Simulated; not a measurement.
# AgOsPt3: one candidate of a structure search

Aim: relax a trial structure of AgOsPt3 and see where it ends.

Method: DFT PBE, scalar-relativistic, plane waves, PAW.

1 further run of the same task is left out (it didn't finish).

## 1. The starting structure

The structure is cubic, space group Pm-3m (No. 221). Conventional cell: a = 4.440 Å, b = 4.440 Å, c = 4.440 Å, α = 90.00°, β = 90.00°, γ = 90.00°. Ag (site symmetry m-3m) is surrounded by 6 Pt at 2.22 Å. Around Os (site symmetry m-3m) lie 12 Pt at 3.14 Å. Pt (site symmetry 4/mmm) has 2 Ag at 2.22 Å as nearest neighbours.

Coordinates:

```cif
data_structure
_symmetry_space_group_name_H-M 'Pm-3m'
_symmetry_Int_Tables_number 221
_cell_length_a 4.4403
_cell_length_b 4.4403
_cell_length_c 4.4403
_cell_angle_alpha 90.000
_cell_angle_beta 90.000
_cell_angle_gamma 90.000
_cell_volume 87.54
loop_
_atom_site_label
_atom_site_type_symbol
_atom_site_symmetry_multiplicity
_atom_site_Wyckoff_symbol
_atom_site_fract_x
_atom_site_fract_y
_atom_site_fract_z
_atom_site_occupancy
Ag1 Ag 1 b 0.50000 0.50000 0.50000 1
Os1 Os 1 a 0.00000 0.00000 0.00000 1
Pt1 Pt 3 c 0.50000 0.50000 0.00000 1
```

Recipe of the guess: species swapped into a database cell of La3InN (Pm-3m, No. 221), with Pt on the La sites, Os on the In sites and Ag on the N sites. Lengths come from tabulated atomic sizes and are only a guess.

## 2. A first look at the guess

File input.yaml:

```yaml
crystal:
  lattice:
    - [4.44026693, 0.0, 0.0]
    - [0.0, 4.44026693, 0.0]
    - [0.0, 0.0, 4.44026693]
  atoms:
    - { symbol: Ag, position: [0.5, 0.5, 0.5] }
    - { symbol: Os, position: [0.0, 0.0, 0.0] }
    - { symbol: Pt, position: [0.5, 0.5, 0.0] }
    - { symbol: Pt, position: [0.0, 0.5, 0.5] }
    - { symbol: Pt, position: [0.5, 0.0, 0.5] }
basis:
  ecutwfc: 420
kpoints:
  mp_grid: { grid: [4, 4, 4] }
hamiltonian:
  xc: pbe
scf:
  occupations: { method: gaussian, width: 0.1 }
  lower_state_search: "off"
output:
  forces: true
  stress: true
  eigenvalues: true
```

Run with:

```
$ dft run input.yaml --threads 1 --pin off --max-ram 2048MiB --backend cpu --events-out ev --progress --plain --runs-dir out
```

What it wrote, shortened:

```text
Warning: RAYON_NUM_THREADS=1 ignored (pool sized by the plan → 1); use --threads N
[...]
Pseudopotentials: kind: paw
Pseudopotential: Ag, paw, valence charge 19, recommended cutoff 420 eV (normal), Ag.paw
Pseudopotential: Os, paw, valence charge 16, recommended cutoff 420 eV (normal), Os.paw
Pseudopotential: Pt, paw, valence charge 18, recommended cutoff 420 eV (normal), Pt.paw
Functional definition: PBE
[...]
Crystal: 5 atoms, lattice volume = 87.544 Å³
Basis set: ecut = 420 eV, 1743 PW (Γ), exchange–correlation on 60×60×60 points (8 copies of the dense FFT grid, shifted against one another)
Bands: 54, of which v1, the nominal top of the filled ones, is band 45 counted from 1 (44 counted from 0)
[...]
SCF converged after 8 iterations
Free energy (F): -56530.399092 eV
[...]
E sigma→0 (E₀):  -56530.379949 eV
Entropy (-TS):   -0.038287 eV (-7.657 meV/atom)
Fermi energy:    18.759496 eV
[...]
--- Forces (eV/Å), atoms counted from 1 ---
  atom   1  Ag     0.00000000     0.00000000    -0.00000000
  atom   2  Os    -0.00000000     0.00000000     0.00000000
  atom   3  Pt     0.00000000    -0.00000000    -0.00000000
  atom   4  Pt     0.00000000     0.00000000     0.00000000
  atom   5  Pt     0.00000000    -0.00000000    -0.00000000
[...]
--- Stress (GPa, compression-positive) ---
       38.651282       0.000000       0.000000
        0.000000      38.651282       0.000000
        0.000000       0.000000      38.651282
  P = ⅓ Tr σ = 38.6513 GPa (386.513 kbar)
--- Band table (eV; the first three rows and the last of 10) ---
[...]
```

Run time: 2.7 s. Hardware: 1 thread of Arm Neoverse V1, shared host; peak memory 0.36 GiB.

From the probe: pressure 38.7 GPa, largest force 0.00 eV/Å, gap on this mesh none (metal). A cheap, loose relaxation comes first.

## 3. Coarse relaxation

Edit input.yaml of step 2 so:

```diff
@@ -24 +24,6 @@
   eigenvalues: true
+relax:
+  adjacent_minimum: "off"
+  f_tol: 0.04
+  max_steps: 70
+  cell: { stress_tol: 0.4 }
```

Run with:

```
$ dft run input.yaml --threads 1 --pin off --max-ram 2048MiB --backend cpu --events-out ev --progress --plain --runs-dir out
```

What it wrote:

```text
Warning: RAYON_NUM_THREADS=1 ignored (pool sized by the plan → 1); use --threads N
Engine: dft, aarch64-unknown-linux-gnu
[... 5 set-up lines as earlier in the session ...]
  parameter kappa = 0.804
  parameter beta = 0.06672455060314922
  exchange = pbe_x(kappa = kappa, mu = beta*pi^2/3)
  correlation = pbe_c(beta = beta)
Crystal: 5 atoms, lattice volume = 87.544 Å³
Basis set: ecut = 420 eV, 1743 PW (Γ), exchange–correlation on 60×60×60 points (8 copies of the dense FFT grid, shifted against one another)
Bands: 54, of which v1, the nominal top of the filled ones, is band 45 counted from 1 (44 counted from 0)
Symmetry: 48 space group operations
Space group: Pm-3m (ITA 221), of the structure as read, at distance tolerance 4.4e-5 Å
k-points: 10 of 64
Non-local potential: Ag, projectors of the file, l = 0: 3, l = 1: 2, l = 2: 2, l = 3: 1
Non-local potential: Os, projectors of the file, l = 0: 3, l = 1: 2, l = 2: 2, l = 3: 1
Non-local potential: Pt, projectors of the file, l = 0: 3, l = 1: 2, l = 2: 2, l = 3: 1
PAW form: soft (Blöchl's): semilocal exchange-correlation on the pseudo side does not see the compensation charge
PAW one-centre angular grid: Ag, 590 points (default); XC on 64 Gauss nodes
PAW one-centre angular grid: Os, 590 points (default); XC on 64 Gauss nodes
PAW one-centre angular grid: Pt, 590 points (default); XC on 64 Gauss nodes
Initial density: superposition of atomic densities (neutral atoms: chi_scale 0, normalization atom), corrected by the library's trained network
Initial wavefunctions: pseudopotential atomic-orbital guess
Functional: x = pbe(κ = 0.804, μ = 0.2195149727645171), c = pbe(β = 0.06672455060314922)
SCF iter   1: F=—  HF=-56530.508824 eV  |F-HF|=—  |Δ(HF+E_count)|=         —  Δρ=2.67e-2  dr2=1.41e0  ethr=1.77e-3  ⟨swp⟩=5.5  Hψ=1875  notcnv=0  defer=6
preconditioner: auto → Kerker (q_TF=auto, 2.736 Å⁻¹)  [metal: Δε(μ)=0.080 eV  Ē_g=7.879 eV  σ=0.100 eV  W_gap=0.39  n_scr=26 (ndim 8)  ℏωp=27.8 eV  f_vac=0.000  D(μ)=6.82/eV (n_scr^D=80)]
SCF iter   2: F=—  HF=-56530.429849 eV  |F-HF|=—  |Δ(HF+E_count)|=   7.90e-2  Δρ=1.27e-2  dr2=3.78e-1  ethr=1.59e-3  ⟨swp⟩=1.0  Hψ=630  notcnv=0  defer=8
SCF iter   3: F=—  HF=-56530.399865 eV  |F-HF|=—  |Δ(HF+E_count)|=   3.00e-2  Δρ=2.35e-3  dr2=3.26e-3  ethr=4.25e-4  ⟨swp⟩=1.1  Hψ=517  notcnv=0  defer=12
SCF iter   4: F=—  HF=-56530.399253 eV  |F-HF|=—  |Δ(HF+E_count)|=   6.12e-4  Δρ=6.04e-4  dr2=9.34e-4  ethr=3.67e-6  ⟨swp⟩=2.0  Hψ=757  notcnv=0  defer=14
SCF iter   5: F=—  HF=-56530.399113 eV  |F-HF|=—  |Δ(HF+E_count)|=   1.40e-4  Δρ=1.66e-4  dr2=3.04e-5  ethr=1.05e-6  ⟨swp⟩=1.2  Hψ=517  notcnv=0  defer=14
SCF iter   6: F=—  HF=-56530.399092 eV  |F-HF|=—  |Δ(HF+E_count)|=   2.04e-5  Δρ=8.79e-5  dr2=9.12e-6  ethr=3.42e-8  ⟨swp⟩=2.0  Hψ=749  notcnv=0  defer=14
SCF iter   7: F=—  HF=-56530.399092 eV  |F-HF|=—  |Δ(HF+E_count)|=   2.02e-7  Δρ=2.61e-5  dr2=5.59e-7  ethr=1.03e-8  ⟨swp⟩=1.4  Hψ=520  notcnv=0  defer=14
SCF iter   8: F=-56530.399092 eV  HF=-56530.399092 eV  |F-HF|=1.99e-8  |Δ(HF+E_count)|=   3.35e-9  Δρ=5.46e-6  dr2=3.18e-8  ethr=1.12e-10  ⟨swp⟩=9.6  Hψ=2043  notcnv=0
SCF 1 converged in 8 iterations: F = -56530.399092 eV  dr2 = 3.18e-8
relax step   1: F+E_penalty+E_count = -56530.39909222 eV  Δ(F+E_penalty+E_count) = +0.000e0 eV  max|allowed force component| = 6.784e-29 eV/Å  Δτ_max = 0.0000 Å  P = +38.651 GPa  Ω = 87.544 Å³  (8 SCF iters, dr2 threshold 1.00e-7 eV, accepted)
Crystal: 5 atoms, lattice volume = 100.982 Å³
Basis set: ecut = 420 eV, 1935 PW (Γ), exchange–correlation on 60×60×60 points (8 copies of the dense FFT grid, shifted against one another)
Initial density: handed on by an earlier stage of this run
Initial wavefunctions: those handed on with the density
SCF iter   1: F=—  HF=-56532.346044 eV  |F-HF|=—  |Δ(HF+E_count)|=         —  Δρ=3.31e-2  dr2=3.34e0  ethr=3.10e-3  ⟨swp⟩=5.3  Hψ=1978  notcnv=0  defer=1
preconditioner: auto → Kerker (q_TF=auto, 2.671 Å⁻¹)  [metal: Δε(μ)=0.080 eV  Ē_g=6.993 eV  σ=0.100 eV  W_gap=0.39  n_scr=26 (ndim 8)  ℏωp=25.9 eV  f_vac=0.000  D(μ)=13.20/eV (n_scr^D=178)]
SCF iter   2: F=—  HF=-56532.211998 eV  |F-HF|=—  |Δ(HF+E_count)|=   1.34e-1  Δρ=1.54e-2  dr2=8.09e-1  ethr=3.10e-3  ⟨swp⟩=1.0  Hψ=630  notcnv=0  defer=2
SCF iter   3: F=—  HF=-56532.170491 eV  |F-HF|=—  |Δ(HF+E_count)|=   4.15e-2  Δρ=3.20e-3  dr2=6.26e-3  ethr=9.09e-4  ⟨swp⟩=1.0  Hψ=517  notcnv=0  defer=5
SCF iter   4: F=—  HF=-56532.169667 eV  |F-HF|=—  |Δ(HF+E_count)|=   8.25e-4  Δρ=1.06e-3  dr2=3.60e-3  ethr=7.03e-6  ⟨swp⟩=2.3  Hψ=708  notcnv=0  defer=7
SCF iter   5: F=—  HF=-56532.169417 eV  |F-HF|=—  |Δ(HF+E_count)|=   2.50e-4  Δρ=2.56e-4  dr2=1.46e-4  ethr=4.05e-6  ⟨swp⟩=1.0  Hψ=517  notcnv=0  defer=7
SCF iter   6: F=—  HF=-56532.169577 eV  |F-HF|=—  |Δ(HF+E_count)|=   1.61e-4  Δρ=1.63e-4  dr2=4.57e-5  ethr=1.64e-7  ⟨swp⟩=2.1  Hψ=702  notcnv=0  defer=7
SCF iter   7: F=—  HF=-56532.169576 eV  |F-HF|=—  |Δ(HF+E_count)|=   1.24e-6  Δρ=3.27e-5  dr2=1.25e-6  ethr=5.14e-8  ⟨swp⟩=1.0  Hψ=517  notcnv=0  defer=7
SCF iter   8: F=-56532.169576 eV  HF=-56532.169576 eV  |F-HF|=4.33e-8  |Δ(HF+E_count)|=   3.21e-8  Δρ=1.02e-5  dr2=1.34e-7  ethr=5.62e-10  ⟨swp⟩=9.5  Hψ=2009  notcnv=0
SCF 2 converged in 8 iterations: F = -56532.169576 eV  dr2 = 1.34e-7
relax step   2: F+E_penalty+E_count = -56532.16957620 eV  Δ(F+E_penalty+E_count) = -1.770e0 eV  max|allowed force component| = 2.204e-29 eV/Å  Δτ_max = 0.0000 Å  P = +7.722 GPa  Ω = 100.982 Å³  energy of the carried Pulay correction = -5.703e-3 eV  (8 SCF iters, dr2 threshold 5.00e-7 eV, accepted)
Crystal: 5 atoms, lattice volume = 105.000 Å³
Basis set: ecut = 420 eV, 2103 PW (Γ), exchange–correlation on 60×60×60 points (8 copies of the dense FFT grid, shifted against one another)
iter 1 solved again at ethr=2.89e-4 eV; its pass at ethr=3.10e-3 eV (dr2=2.58e-1 eV) is discarded
SCF iter   1: F=—  HF=-56532.302196 eV  |F-HF|=—  |Δ(HF+E_count)|=         —  Δρ=9.17e-3  dr2=2.59e-1  ethr=2.89e-4  ⟨swp⟩=1.7  Hψ=2272  notcnv=0
preconditioner: auto → Kerker (q_TF=auto, 2.654 Å⁻¹)  [metal: Δε(μ)=0.042 eV  Ē_g=6.582 eV  σ=0.100 eV  W_gap=0.23  n_scr=26 (ndim 8)  ℏωp=25.4 eV  f_vac=0.000  D(μ)=13.86/eV (n_scr^D=202)]
SCF iter   2: F=—  HF=-56532.293014 eV  |F-HF|=—  |Δ(HF+E_count)|=   9.18e-3  Δρ=4.10e-3  dr2=5.79e-2  ethr=2.89e-4  ⟨swp⟩=1.0  Hψ=540  notcnv=0
SCF iter   3: F=—  HF=-56532.290263 eV  |F-HF|=—  |Δ(HF+E_count)|=   2.75e-3  Δρ=6.51e-4  dr2=9.59e-4  ethr=6.50e-5  ⟨swp⟩=1.0  Hψ=540  notcnv=0
SCF iter   4: F=—  HF=-56532.290201 eV  |F-HF|=—  |Δ(HF+E_count)|=   6.21e-5  Δρ=1.93e-4  dr2=4.10e-5  ethr=1.08e-6  ⟨swp⟩=1.2  Hψ=542  notcnv=0
SCF iter   5: F=—  HF=-56532.290552 eV  |F-HF|=—  |Δ(HF+E_count)|=   3.50e-4  Δρ=6.17e-5  dr2=6.17e-6  ethr=4.61e-8  ⟨swp⟩=2.3  Hψ=970  notcnv=0
SCF iter   6: F=—  HF=-56532.290552 eV  |F-HF|=—  |Δ(HF+E_count)|=   4.68e-8  Δρ=2.27e-5  dr2=9.65e-7  ethr=6.93e-9  ⟨swp⟩=2.2  Hψ=696  notcnv=0
SCF iter   7: F=-56532.290552 eV  HF=-56532.290552 eV  |F-HF|=9.46e-11  |Δ(HF+E_count)|=   6.56e-8  Δρ=5.11e-6  dr2=3.15e-8  ethr=5.62e-10  ⟨swp⟩=4.3  Hψ=1637  notcnv=0
SCF 3 converged in 7 iterations: F = -56532.290552 eV  dr2 = 3.15e-8
relax step   3: F+E_penalty+E_count = -56532.29055175 eV  Δ(F+E_penalty+E_count) = -1.210e-1 eV  max|allowed force component| = 5.354e-29 eV/Å  Δτ_max = 0.0000 Å  P = +2.252 GPa  Ω = 105.000 Å³  energy of the carried Pulay correction = -7.255e-3 eV  (7 SCF iters, dr2 threshold 5.00e-7 eV, accepted)
Crystal: 5 atoms, lattice volume = 107.156 Å³
iter 1 solved again at ethr=7.36e-5 eV; its pass at ethr=3.10e-3 eV (dr2=6.55e-2 eV) is discarded
SCF iter   1: F=—  HF=-56532.305753 eV  |F-HF|=—  |Δ(HF+E_count)|=         —  Δρ=4.71e-3  dr2=6.97e-2  ethr=7.36e-5  ⟨swp⟩=1.0  Hψ=2149  notcnv=0
preconditioner: auto → Kerker (q_TF=auto, 2.645 Å⁻¹)  [metal: Δε(μ)=0.028 eV  Ē_g=6.432 eV  σ=0.100 eV  W_gap=0.15  n_scr=26 (ndim 8)  ℏωp=25.1 eV  f_vac=0.000  D(μ)=14.57/eV (n_scr^D=250)]
SCF iter   2: F=—  HF=-56532.303318 eV  |F-HF|=—  |Δ(HF+E_count)|=   2.43e-3  Δρ=2.11e-3  dr2=1.56e-2  ethr=7.36e-5  ⟨swp⟩=1.0  Hψ=540  notcnv=0
SCF iter   3: F=—  HF=-56532.302592 eV  |F-HF|=—  |Δ(HF+E_count)|=   7.27e-4  Δρ=3.29e-4  dr2=2.59e-4  ethr=1.75e-5  ⟨swp⟩=1.0  Hψ=540  notcnv=0
SCF iter   4: F=—  HF=-56532.303064 eV  |F-HF|=—  |Δ(HF+E_count)|=   4.72e-4  Δρ=9.88e-5  dr2=1.05e-5  ethr=2.91e-7  ⟨swp⟩=1.1  Hψ=541  notcnv=0
SCF iter   5: F=—  HF=-56532.303063 eV  |F-HF|=—  |Δ(HF+E_count)|=   5.93e-7  Δρ=3.10e-5  dr2=1.62e-6  ethr=1.17e-8  ⟨swp⟩=2.2  Hψ=923  notcnv=0
SCF iter   6: F=-56532.303063 eV  HF=-56532.303063 eV  |F-HF|=1.56e-7  |Δ(HF+E_count)|=   1.15e-8  Δρ=1.19e-5  dr2=2.78e-7  ethr=5.62e-10  ⟨swp⟩=5.3  Hψ=1894  notcnv=0
SCF 4 converged in 6 iterations: F = -56532.303063 eV  dr2 = 2.78e-7
relax step   4: F+E_penalty+E_count = -56532.30306277 eV  Δ(F+E_penalty+E_count) = -1.251e-2 eV  max|allowed force component| = 1.104e-29 eV/Å  Δτ_max = 0.0000 Å  P = -0.225 GPa  Ω = 107.156 Å³  energy of the carried Pulay correction = -8.061e-3 eV  (6 SCF iters, dr2 threshold 5.00e-7 eV, accepted)
Basis set: ecut = 420 eV, 2103 PW (Γ), exchange–correlation on 64×64×64 points (8 copies of the dense FFT grid, shifted against one another)
Initial wavefunctions: pseudopotential atomic-orbital guess (no wavefunctions were taken with the density)
iter 1 solved again at ethr=4.39e-7 eV; its pass at ethr=3.10e-3 eV (dr2=3.91e-4 eV) is discarded
SCF iter   1: F=—  HF=-56532.312357 eV  |F-HF|=—  |Δ(HF+E_count)|=         —  Δρ=8.12e-4  dr2=4.36e-5  ethr=4.39e-7  ⟨swp⟩=3.0  Hψ=3045  notcnv=0
preconditioner: auto → Kerker (q_TF=auto, 2.645 Å⁻¹)  [metal: Δε(μ)=0.047 eV  Ē_g=6.368 eV  σ=0.100 eV  W_gap=0.25  n_scr=26 (ndim 8)  ℏωp=25.1 eV  f_vac=0.000  D(μ)=14.33/eV (n_scr^D=202)]
SCF iter   2: F=—  HF=-56532.314316 eV  |F-HF|=—  |Δ(HF+E_count)|=   1.96e-3  Δρ=4.16e-4  dr2=9.70e-6  ethr=4.90e-8  ⟨swp⟩=2.2  Hψ=723  notcnv=0
SCF iter   3: F=—  HF=-56532.315029 eV  |F-HF|=—  |Δ(HF+E_count)|=   7.13e-4  Δρ=2.47e-5  dr2=1.53e-7  ethr=1.09e-8  ⟨swp⟩=2.0  Hψ=813  notcnv=0
SCF iter   4: F=—  HF=-56532.315026 eV  |F-HF|=—  |Δ(HF+E_count)|=   3.06e-6  Δρ=2.48e-6  dr2=6.59e-9  ethr=1.72e-10  ⟨swp⟩=2.0  Hψ=734  notcnv=0
iter 5 did not close the SCF: its close was put off for the readings that it lacked (scf_convergence_deferred on its scf_iter line)
SCF iter   5: F=-56532.315026 eV  HF=-56532.315026 eV  |F-HF|=1.09e-10  |Δ(HF+E_count)|=   1.67e-9  Δρ=8.33e-7  dr2=9.61e-10  ethr=7.40e-12  ⟨swp⟩=2.6  Hψ=895  notcnv=0
SCF iter   6: F=-56532.315026 eV  HF=-56532.315026 eV  |F-HF|=7.28e-11  |Δ(HF+E_count)|=  1.75e-10  Δρ=4.63e-7  dr2=1.80e-10  ethr=1.08e-12  ⟨swp⟩=3.2  Hψ=1753  notcnv=0
SCF 5 converged in 6 iterations: F = -56532.315026 eV  dr2 = 1.80e-10
relax step   5: F+E_penalty+E_count = -56532.31502558 eV  Δ(F+E_penalty+E_count) = -1.196e-2 eV  max|allowed force component| = 4.113e-29 eV/Å  Δτ_max = 0.0000 Å  P = -0.005 GPa  Ω = 107.156 Å³  stress off target by 5.20e-3 GPa  SCF on the basis re-selected at this cell (its energy is not comparable with the rows above)  (6 SCF iters)
basis re-selected at this cell: Δ(F+E_penalty+E_count) = -1.196e-2 eV, ΔP = +0.219 GPa vs the last step (what re-selecting the basis moved, of the pressure what is left beyond the Pulay correction that the steps carried, after the strain that the cell walked since its last selection, with what the two solves' SCF thresholds leave and, on support functions, any second-order correction that the steps lacked; it is no measure of the basis error at this ecutwfc). The dense FFT grid was sized anew with the basis: this SCF ran on 32×32×32 points, the steps before it on 30×30×30, so part of this shift can come from that change (see relax.cell in the input reference). This SCF's stress stands 5.20e-3 GPa from its target on what of the cell is left free (relax.cell.stress_tol is 4.00e-1 GPa) and its largest allowed force component is 4.11e-29 eV/Å (relax.f_tol is 4.00e-2 eV/Å): within both
SCF converged after 6 iterations
Free energy (F): -56532.315026 eV
Harris-Foulkes:  -56532.315026 eV  (|F-HF|=7.28e-11)
Internal energy: -56532.243420 eV  (E = F + TS)
E sigma→0 (E₀):  -56532.279223 eV
Entropy (-TS):   -0.071605 eV (-14.321 meV/atom)
Fermi energy:    14.074704 eV
--- Per-component energies (eV) ---
  E_band       = -1357.279817
  E_kinetic    = 2999.826067
  E_local      = -11054.301591  (includes V_loc(G=0)·N_el)
  E_nonlocal   = 681.024080
  E_hartree    = 4458.303969
  E_xc         = -1226.685745
  E_vxc        = -1413.233698  (∫ρ·V_xc dr)
  E_paw        = -41276.489858  (= ΣΔE_a)
  E_vpaw       = -1487.203416  (= ΣTr[D̂ρ^β])
  E_aug_tail   = 0.000871  (compensation charges beyond the density's cutoff)
  E_ewald      = -11113.921211
  E_smearing   = -0.071605  (= −TS)
  E_closure    = 0.000000  (closes the sum)
  Σ components = -56532.315026   (vs F -56532.315026, Δ=0.00e0)
--- Forces (eV/Å), atoms counted from 1 ---
  atom   1  Ag    -0.00000000    -0.00000000     0.00000000
  atom   2  Os     0.00000000     0.00000000    -0.00000000
  atom   3  Pt     0.00000000    -0.00000000     0.00000000
  atom   4  Pt     0.00000000    -0.00000000     0.00000000
  atom   5  Pt    -0.00000000    -0.00000000     0.00000000
  max |Σ_I F_I| component: 6.63e-29 eV/Å
--- Stress (GPa, compression-positive) ---
       -0.005202      -0.000000      -0.000000
       -0.000000      -0.005202       0.000000
       -0.000000       0.000000      -0.005202
  P = ⅓ Tr σ = -0.0052 GPa (-0.052 kbar)
--- Band table (eV; the first three rows and the last of 10) ---
  k-point 0: bands = ["-83.3249", "-83.3223", "-83.3223", "-78.4806", "-71.3774", "-42.0397", "-42.0397", "-42.0397", "-37.7827", "-37.7827", "-37.7827", "-37.4541", "-37.4541", "-37.4541", "-37.4515", "-37.4515", "-37.4515", "-30.7486", "-30.7486", "-30.7486", "6.6860", "6.7200", "6.7200", "7.6669", "7.6669", "7.6669", "9.6246", "10.9087", "10.9087", "11.8621", "11.8621", "11.8621", "13.1908", "13.1908", "13.1908", "13.3602", "13.3602", "13.3602", "13.6095", "13.8048", "13.8048", "14.6346", "14.6346", "14.6346", "14.9692", "14.9692", "15.3175", "15.3175", "15.3175", "18.0993", "19.3111", "19.3111", "21.7650", "21.7650"]
  k-point 1: bands = ["-83.3245", "-83.3225", "-83.3223", "-78.4809", "-71.3774", "-42.0395", "-42.0395", "-42.0194", "-37.8122", "-37.7826", "-37.7826", "-37.4543", "-37.4540", "-37.4540", "-37.4521", "-37.4521", "-37.4516", "-30.7489", "-30.7487", "-30.7487", "6.7301", "6.8183", "7.5049", "7.6918", "7.9039", "7.9039", "9.9141", "10.9776", "11.2203", "11.8236", "11.9750", "11.9750", "12.3591", "12.3591", "13.0586", "13.1695", "13.2286", "13.2286", "13.3606", "13.3617", "13.5242", "13.8723", "13.9977", "13.9977", "14.2840", "14.6171", "14.6520", "16.8374", "16.8374", "17.8145", "19.1036", "21.1246", "21.1246", "21.6082"]
  k-point 2: bands = ["-83.3240", "-83.3228", "-83.3223", "-78.4812", "-71.3774", "-42.0394", "-42.0394", "-41.9987", "-37.8421", "-37.7825", "-37.7825", "-37.4545", "-37.4537", "-37.4537", "-37.4528", "-37.4528", "-37.4517", "-30.7491", "-30.7487", "-30.7487", "6.7400", "6.9357", "7.7172", "8.2022", "8.2022", "9.3084", "9.7479", "11.0743", "11.2544", "11.4754", "11.4754", "11.7146", "11.7831", "12.3573", "12.3573", "12.6878", "12.8926", "13.1502", "13.2080", "13.2080", "13.3610", "13.4704", "13.4704", "13.7425", "14.0001", "14.3082", "14.6000", "17.4724", "18.5299", "18.5299", "18.9399", "19.6753", "19.6753", "21.8279"]
  k-point 9: bands = ["-83.3228", "-83.3228", "-83.3228", "-78.4823", "-71.3774", "-41.9980", "-41.9980", "-41.9980", "-37.8651", "-37.8305", "-37.8305", "-37.4675", "-37.4675", "-37.4675", "-37.4402", "-37.4402", "-37.4402", "-30.7489", "-30.7489", "-30.7489", "8.7410", "8.7410", "8.8464", "8.8464", "8.8464", "9.6236", "9.6236", "9.6236", "10.4074", "11.5514", "11.5514", "11.5514", "11.8243", "11.8243", "11.8243", "12.1223", "12.4910", "12.4910", "13.3905", "13.3905", "13.3905", "13.7084", "13.7084", "13.7084", "14.3678", "14.3678", "15.2827", "15.2827", "15.2827", "16.2436", "16.2436", "16.2436", "16.6654", "27.4001"]
--- Relaxed structure (4 steps of the walk, 4 accepted, 1 SCFs on fresh bases) ---
  F+E_penalty+E_count = -56532.31502558 eV   max|allowed force component| = 4.113e-29 eV/Å   (the final SCF, on the basis selected at the relaxed cell)
  cell:  # Å, volume = 107.1558 Å³
    - [4.7497626397073685, 1.0592614694129797e-33, 1.5407439555097887e-33]
    - [1.0592614694129797e-33, 4.7497626397073685, 0.0]
    - [1.5407439555097887e-33, 0.0, 4.7497626397073685]
  atoms:
    - { symbol: Ag, position: [0.5, 0.5, 0.5] }
    - { symbol: Os, position: [-1.6468638874361482e-35, 1.5621486668877242e-35, -7.341985780765472e-37] }
    - { symbol: Pt, position: [0.5, 0.5, 2.259072547910592e-37] }
    - { symbol: Pt, position: [8.832973662476228e-36, 0.5, 0.5] }
    - { symbol: Pt, position: [0.5, -5.8961793501330163e-36, 0.5] }
```

Wall time 15 s (1 thread of Arm Neoverse V1, shared host); peak memory 0.41 GiB.

The steps of the relaxation:

```
step  energy from step 1 (eV/cell)  largest force component (eV/Å)  pressure (GPa)  volume (Å³)
   1                        0.0000                          0.0000           38.65        87.54
   2                       -1.7705                          0.0000            7.72       100.98
   3                       -1.8915                          0.0000            2.25       105.00
   4                       -1.9040                          0.0000           -0.22       107.16
   5                       -1.9159                          0.0000           -0.01       107.16
```

Step 1 is the start. Step 5 repeats the geometry before it on a plane-wave basis chosen anew for that cell, so its energy need not be comparable with the rows above.

|  | before | after | change |
| --- | --- | --- | --- |
| a (Å) | 4.440 | 4.750 | +7.0 % |
| b (Å) | 4.440 | 4.750 | +7.0 % |
| c (Å) | 4.440 | 4.750 | +7.0 % |
| volume (Å³/atom) | 17.51 | 21.43 | +22.4 % |
| shortest distance (Å) | 2.220 | 2.375 | +7.0 % |
| space group (0.01 Å) | Pm-3m | Pm-3m | same |

Forces and stress were held to the start's 48 operations: a distortion of lower symmetry was not tested.

[end of part 1 of 2]
